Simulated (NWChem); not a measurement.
System: C$_{4}$H$_{8}$; SMILES C=CCC

```xyz
12

C      0.0407     1.8619    -0.2781
C      0.2126     0.7191     0.3883
C     -0.5698    -0.5398     0.1777
C      0.3035    -1.7265    -0.2191
H     -0.7265     1.9607    -1.0536
H      0.6557     2.7423    -0.0733
H      0.9989     0.6708     1.1545
H     -1.1049    -0.7868     1.1130
H     -1.3452    -0.3663    -0.5868
H      0.8321    -1.5314    -1.1649
H     -0.2979    -2.6392    -0.3493
H      1.0660    -1.9382     0.5475
```
Atoms are numbered in this order, from 1.

Computed with NWChem. Pople sets run with spherical d functions. Coordinates come from a PBE0/def2-SVP optimisation. Total energies compare along this basis series because the functional is fixed.

```csv
level,basis functions,energy (Ha),highest occupied level (eV),orbital gap (eV),dipole (D)
B3LYP/STO-3G,28,-155.3231,-5.36,8.75,0.31
B3LYP/3-21G,52,-156.3677,-6.87,7.67,0.34
B3LYP/6-31G*,72,-157.2178,…,…,0.34
B3LYP/6-31+G*,88,-157.2253,-7.07,7.07,0.42
B3LYP/def2-SVP,96,-157.1080,-7.04,7.40,0.38
B3LYP/def2-SVPD,144,-157.1182,-7.17,7.20,0.41
B3LYP/def2-TZVP,172,-157.2850,-7.13,7.21,0.41
B3LYP/6-311++G**,144,-157.2693,-7.15,6.91,0.42
```

Question: What belongs in the gaps?

Answer: 
- B3LYP/6-31G*, highest occupied level (eV): -6.79
- B3LYP/6-31G*, orbital gap (eV): 7.50
